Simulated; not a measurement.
# CoW3: magnetic order and moments

This session on CoW3 sets out to sweep the held total moment.

Program: an electronic-structure code. Level of theory: DFT PBE, scalar-relativistic, plane waves, PAW. These are calculated values, not measurements.

2 further runs of the same task are left out: 2 set aside as unsound or not needed. Runs told in other sessions of the task aren't counted.

### 1 The system as given

The structure is cubic, space group Fm-3m (No. 225). The conventional cell has a = 6.213 Å, b = 6.213 Å, c = 6.213 Å, α = 90.00°, β = 90.00°, γ = 90.00°. W (site symmetry -43m) has 4 W at 2.69 Å and 4 Co at 2.69 Å in its first shell of neighbours. W (site symmetry m-3m) is surrounded by 8 W at 2.69 Å. Co (site symmetry m-3m) is surrounded by 8 W at 2.69 Å.

As a file:

```xyz
4
Lattice="0.0000 3.1064 3.1064 3.1064 0.0000 3.1064 3.1064 3.1064 0.0000" Properties=species:S:1:pos:R:3 pbc="T T T"
W     1.5532    1.5532    1.5532
W     4.6596    4.6596    4.6596
W     3.1064    3.1064    3.1064
Co    0.0000    0.0000    0.0000
```

This cell was relaxed beforehand with the same method: volume 14.99 Å³/atom, gap on the mesh none (metal), site moments up to 1.3 μB.

The structure is invented: a known structure type filled with these elements, not a reported compound.

### 2 Held total moment: 0 μB

Input file input.yaml:

```yaml
crystal:
  lattice:
    - [0.0, 3.1063930088, 3.1063930088]
    - [3.1063930088, 0.0, 3.1063930088]
    - [3.1063930088, 3.1063930088, 0.0]
  atoms:
    - { symbol: W, position: [0.25, 0.25, 0.25] }
    - { symbol: W, position: [0.75, 0.75, 0.75] }
    - { symbol: W, position: [0.5, 0.5, 0.5] }
    - { symbol: Co, position: [0.0, 0.0, 0.0] }
basis:
  ecutwfc: 420
kpoints:
  mp_grid: { grid: [12, 12, 12] }
hamiltonian:
  xc: pbe
scf:
  occupations: { method: gaussian, width: 0.1 }
  lower_state_search: "off"
output:
  forces: true
  stress: true
  eigenvalues: true
magnetization:
  spin_polarized: true
  initial_magnetization: 0.0
  spin_locking: { lock_magnetization: hard }
```

Command:

```sh
dft run input.yaml --threads 1 --pin off --max-ram 2560MiB --backend cpu --events-out ev --progress --plain --runs-dir out
```

The log of the run, cut to the lines that bear on the results:

```text
Warning: output.stress: scf.convergence.dr2_threshold = 1e-7 eV (the SCF's general default) is looser than the 4e-10 eV advised for a printed stress (1e-10 eV for each atom of the cell: 4). What an SCF threshold leaves in a stress goes as its square root, and in the free energy as the [...]
Warning: RAYON_NUM_THREADS=1 ignored (pool sized by the plan → 1); use --threads N
[...]
Pseudopotentials: kind: paw
Pseudopotential: W, paw, valence charge 14, recommended cutoff 420 eV (normal), W.paw
Pseudopotential: Co, paw, valence charge 17, recommended cutoff 420 eV (normal), Co.paw
Functional definition: PBE
[...]
Crystal: 4 atoms, lattice volume = 59.951 Å³
Basis set: ecut = 420 eV, 1211 PW (Γ), exchange–correlation on 60×60×60 points (8 copies of the dense FFT grid, shifted against one another)
Bands: 36, of which v1, the nominal top of the filled ones, is band 30 counted from 1 (29 counted from 0)
Symmetry: 48 space group operations
Space group: Fm-3m (ITA 225), of the structure as read, at distance tolerance 3.9e-5 Å
k-points: 72 of 1728
[...]
SCF iter   1: F=—  HF=-36287.624855 eV  |F-HF|=—  |Δ(HF+E_count)|=         —  Δρ=1.68e-1 (↑1.68e-1 ↓1.68e-1)  dr2=6.75e1  dr2_m=0.00e0  M=0.000 μB ∫|m|=0.000 μB  β_m=0.30  ethr=3.10e-3  ⟨swp⟩=4.9  Hψ=8255  notcnv=0
[...]
spin=Collinear: Kerker preconditioning applied to the charge; magnetization (m = ρ↑ − ρ↓) channel mixes plain (no charge-response kernel on spin).
[...]
SCF iter  14: F=-36279.546858 eV  HF=-36279.546858 eV  |F-HF|=5.21e-9  |Δ(HF+E_count)|=   1.56e-8  Δρ=1.77e-6 (↑1.77e-6 ↓1.77e-6)  dr2=5.20e-9  dr2_m=0.00e0  M=0.000 μB ∫|m|=0.000 μB  ethr=1.69e-10  ⟨swp⟩=8.6  Hψ=9430  notcnv=0
[...]
SCF converged after 14 iterations
Stability checked in part: among states of this total moment the steps that led to this state did not find it unstable. No probe was made; neither looks for a lower state of another moment (fixed_total_moment; see scf.lower_state_search)
Magnetization: 0.0000 μB (29.5000 up, 29.5000 down)
Absolute magnetization: 0.0000 μB (∫|ρ↑−ρ↓|)
Spin contamination: 0.0000 ħ² per cell (⟨S²⟩ above its minimum at these occupations)
Per-site moments (μB) at R_I (Å): [(0.0, 1.1097137946506606), (0.0, 1.1097137946506606), (0.0, 1.1097137946506606), (0.0, 1.1097137946506606)]
Free energy (F): -36279.546858 eV
[...]
E sigma→0 (E₀):  -36279.533472 eV
Entropy (-TS):   -0.026772 eV (-6.693 meV/atom)
Fermi energy:    21.189612 (↑ 21.189612, ↓ 21.189612) eV
[...]
--- Forces (eV/Å), atoms counted from 1 ---
  atom   1  W     -0.00000000     0.00000000     0.00000000
  atom   2  W      0.00000000    -0.00000000    -0.00000000
  atom   3  W      0.00000000    -0.00000000     0.00000000
  atom   4  Co    -0.00000000     0.00000000    -0.00000000
[...]
--- Stress (GPa, compression-positive) ---
       -1.916397      -0.000000       0.000000
       -0.000000      -1.916397       0.000000
        0.000000      -0.000000      -1.916397
  P = ⅓ Tr σ = -1.9164 GPa (-19.164 kbar)
--- Band table (eV; the first three rows and the last of 144) ---
[...]
```

Wall time 23 s (1 thread of Intel Xeon at 2.50GHz (Skylake/Cascade Lake), shared host); peak memory 0.5 GiB.

This run gives -9069.8834 eV/atom at zero smearing, pressure -1.92 GPa and no gap on the mesh. The log warns that no starting moments were given.

### 3 Held total moment: 0.38 μB

input.yaml, as its differences from that of step 2:

```diff
@@ -25,3 +25,3 @@
   spin_polarized: true
-  initial_magnetization: 0.0
+  initial_magnetization: 0.38
   spin_locking: { lock_magnetization: hard }
```

Command:

```sh
dft run input.yaml --threads 1 --pin off --max-ram 2560MiB --backend cpu --events-out ev --progress --plain --runs-dir out
```

The log of the run, cut to the lines that bear on the results:

```text
Warning: output.stress: scf.convergence.dr2_threshold = 1e-7 eV (the SCF's general default) is looser than the 4e-10 eV advised for a printed stress (1e-10 eV for each atom of the cell: 4). What an SCF threshold leaves in a stress goes as its square root, and in the free energy as the [...]
Warning: RAYON_NUM_THREADS=1 ignored (pool sized by the plan → 1); use --threads N
[...]
[... 4 set-up lines as earlier in the session ...]
[...]
Crystal: 4 atoms, lattice volume = 59.951 Å³
Basis set: ecut = 420 eV, 1211 PW (Γ), exchange–correlation on 60×60×60 points (8 copies of the dense FFT grid, shifted against one another)
Bands: 36, of which v1, the nominal top of the filled ones, is band 30 counted from 1 (29 counted from 0)
[... 2 set-up lines as earlier in the session ...]
[...]
Magnetization: 0.3800 μB (29.6900 up, 29.3100 down)
Absolute magnetization: 0.6088 μB (∫|ρ↑−ρ↓|, with the PAW one-centre terms)
Spin contamination: 0.0894 ħ² per cell (⟨S²⟩ above its minimum at these occupations)
Per-site moments (μB) at R_I (Å): [(-0.02142522202019563, 1.1097137946506606), (-0.021425222020195544, 1.1097137946506606), (-0.009943764455269715, 1.1097137946506606), (0.49046492468992353, 1.1097137946506606)]
Free energy (F): -36279.566557 eV
[...]
E sigma→0 (E₀):  -36279.552338 eV
Entropy (-TS):   -0.028440 eV (-7.110 meV/atom)
Fermi energy:    21.199188 (↑ 21.101714, ↓ 21.296663) eV
[...]
--- Forces (eV/Å), atoms counted from 1 ---
  atom   1  W     -0.00000000     0.00000000     0.00000000
  atom   2  W     -0.00000000    -0.00000000    -0.00000000
  atom   3  W      0.00000000    -0.00000000     0.00000000
  atom   4  Co    -0.00000000     0.00000000     0.00000000
[...]
--- Stress (GPa, compression-positive) ---
       -1.606061       0.000000      -0.000000
       -0.000000      -1.606061      -0.000000
       -0.000000       0.000000      -1.606061
  P = ⅓ Tr σ = -1.6061 GPa (-16.061 kbar)
--- Band table (eV; the first three rows and the last of 144) ---
[...]
```

It took 46 s on 1 thread of Intel Xeon at 2.50GHz (Skylake/Cascade Lake), shared host; peak memory 0.53 GiB.

Result: -9069.8881 eV/atom at zero smearing, pressure -1.61 GPa and no gap on the mesh. Site moments in spheres: Co +0.49 μB; cell moment 0.38 μB.

### 4 Held total moment set to 0.75 μB

input.yaml, as its differences from that of step 3:

```diff
@@ -25,3 +25,3 @@
   spin_polarized: true
-  initial_magnetization: 0.38
+  initial_magnetization: 0.75
   spin_locking: { lock_magnetization: hard }
```

Command:

```sh
dft run input.yaml --threads 1 --pin off --max-ram 2560MiB --backend cpu --events-out ev --progress --plain --runs-dir out
```

The log of the run, cut to the lines that bear on the results:

```text
[...]
SCF converged after 15 iterations
Stability checked in part: among states of this total moment the steps that led to this state did not find it unstable. No probe was made; neither looks for a lower state of another moment (fixed_total_moment; see scf.lower_state_search)
Magnetization: 0.7500 μB (29.8750 up, 29.1250 down)
Absolute magnetization: 1.0027 μB (∫|ρ↑−ρ↓|, with the PAW one-centre terms)
Spin contamination: 0.1419 ħ² per cell (⟨S²⟩ above its minimum at these occupations)
Per-site moments (μB) at R_I (Å): [(-0.007498210844133081, 1.1097137946506606), (-0.007498210844132989, 1.1097137946506606), (-0.009933810038410562, 1.1097137946506606), (0.8426327787823277, 1.1097137946506606)]
Free energy (F): -36279.610915 eV
[...]
E sigma→0 (E₀):  -36279.599464 eV
Entropy (-TS):   -0.022901 eV (-5.725 meV/atom)
Fermi energy:    21.217133 (↑ 21.089145, ↓ 21.345121) eV
[...]
--- Forces (eV/Å), atoms counted from 1 ---
  atom   1  W      0.00000000    -0.00000000    -0.00000000
  atom   2  W     -0.00000000    -0.00000000    -0.00000000
  atom   3  W      0.00000000    -0.00000000    -0.00000000
  atom   4  Co    -0.00000000     0.00000000    -0.00000000
[...]
--- Stress (GPa, compression-positive) ---
       -1.083753       0.000000       0.000000
        0.000000      -1.083753       0.000000
        0.000000       0.000000      -1.083753
  P = ⅓ Tr σ = -1.0838 GPa (-10.838 kbar)
--- Band table (eV; the first three rows and the last of 144) ---
[...]
```

It took 47 s on 1 thread of Intel Xeon at 2.50GHz (Skylake/Cascade Lake), shared host; peak memory 0.53 GiB.

Read-out: -9069.8999 eV/atom at zero smearing, pressure -1.08 GPa and no gap on the mesh. Site moments in spheres: Co +0.84 μB; cell moment 0.75 μB.

### 5 Held total moment set to 1.12 μB

input.yaml, as its differences from that of step 4:

```diff
@@ -25,3 +25,3 @@
   spin_polarized: true
-  initial_magnetization: 0.75
+  initial_magnetization: 1.12
   spin_locking: { lock_magnetization: hard }
```

Command:

```sh
dft run input.yaml --threads 1 --pin off --max-ram 2560MiB --backend cpu --events-out ev --progress --plain --runs-dir out
```

The log of the run, cut to the lines that bear on the results:

```text
Warning: output.stress: scf.convergence.dr2_threshold = 1e-7 eV (the SCF's general default) is looser than the 4e-10 eV advised for a printed stress (1e-10 eV for each atom of the cell: 4). What an SCF threshold leaves in a stress goes as its square root, and in the free energy as the [...]
Warning: RAYON_NUM_THREADS=1 ignored (pool sized by the plan → 1); use --threads N
[...]
[... 4 set-up lines as earlier in the session ...]
[...]
Crystal: 4 atoms, lattice volume = 59.951 Å³
Basis set: ecut = 420 eV, 1211 PW (Γ), exchange–correlation on 60×60×60 points (8 copies of the dense FFT grid, shifted against one another)
Bands: 37, of which v1, the nominal top of the filled ones, is band 30 counted from 1 (29 counted from 0)
[... 2 set-up lines as earlier in the session ...]
[...]
Magnetization: 1.1200 μB (30.0600 up, 28.9400 down)
Absolute magnetization: 1.3033 μB (∫|ρ↑−ρ↓|, with the PAW one-centre terms)
Spin contamination: 0.1156 ħ² per cell (⟨S²⟩ above its minimum at these occupations)
Per-site moments (μB) at R_I (Å): [(0.04090166824231732, 1.1097137946506606), (0.040901668242317446, 1.1097137946506606), (0.002121109374306958, 1.1097137946506606), (1.070753107102949, 1.1097137946506606)]
Free energy (F): -36279.649598 eV
[...]
E sigma→0 (E₀):  -36279.640350 eV
Entropy (-TS):   -0.018496 eV (-4.624 meV/atom)
Fermi energy:    21.262797 (↑ 21.191933, ↓ 21.333660) eV
[...]
--- Forces (eV/Å), atoms counted from 1 ---
  atom   1  W      0.00000000     0.00000000    -0.00000000
  atom   2  W      0.00000000     0.00000000    -0.00000000
  atom   3  W      0.00000000     0.00000000    -0.00000000
  atom   4  Co    -0.00000000     0.00000000     0.00000000
[...]
--- Stress (GPa, compression-positive) ---
       -0.678146       0.000000      -0.000000
       -0.000000      -0.678146      -0.000000
        0.000000       0.000000      -0.678146
  P = ⅓ Tr σ = -0.6781 GPa (-6.781 kbar)
--- Band table (eV; the first three rows and the last of 144) ---
[...]
```

Wall time 46 s (1 thread of Intel Xeon at 2.50GHz (Skylake/Cascade Lake), shared host); peak memory 0.53 GiB.

Result: -9069.9101 eV/atom at zero smearing, pressure -0.68 GPa and no gap on the mesh. Site moments in spheres: Co +1.07 μB; cell moment 1.12 μB.

(Continued in part 2 of 2.)
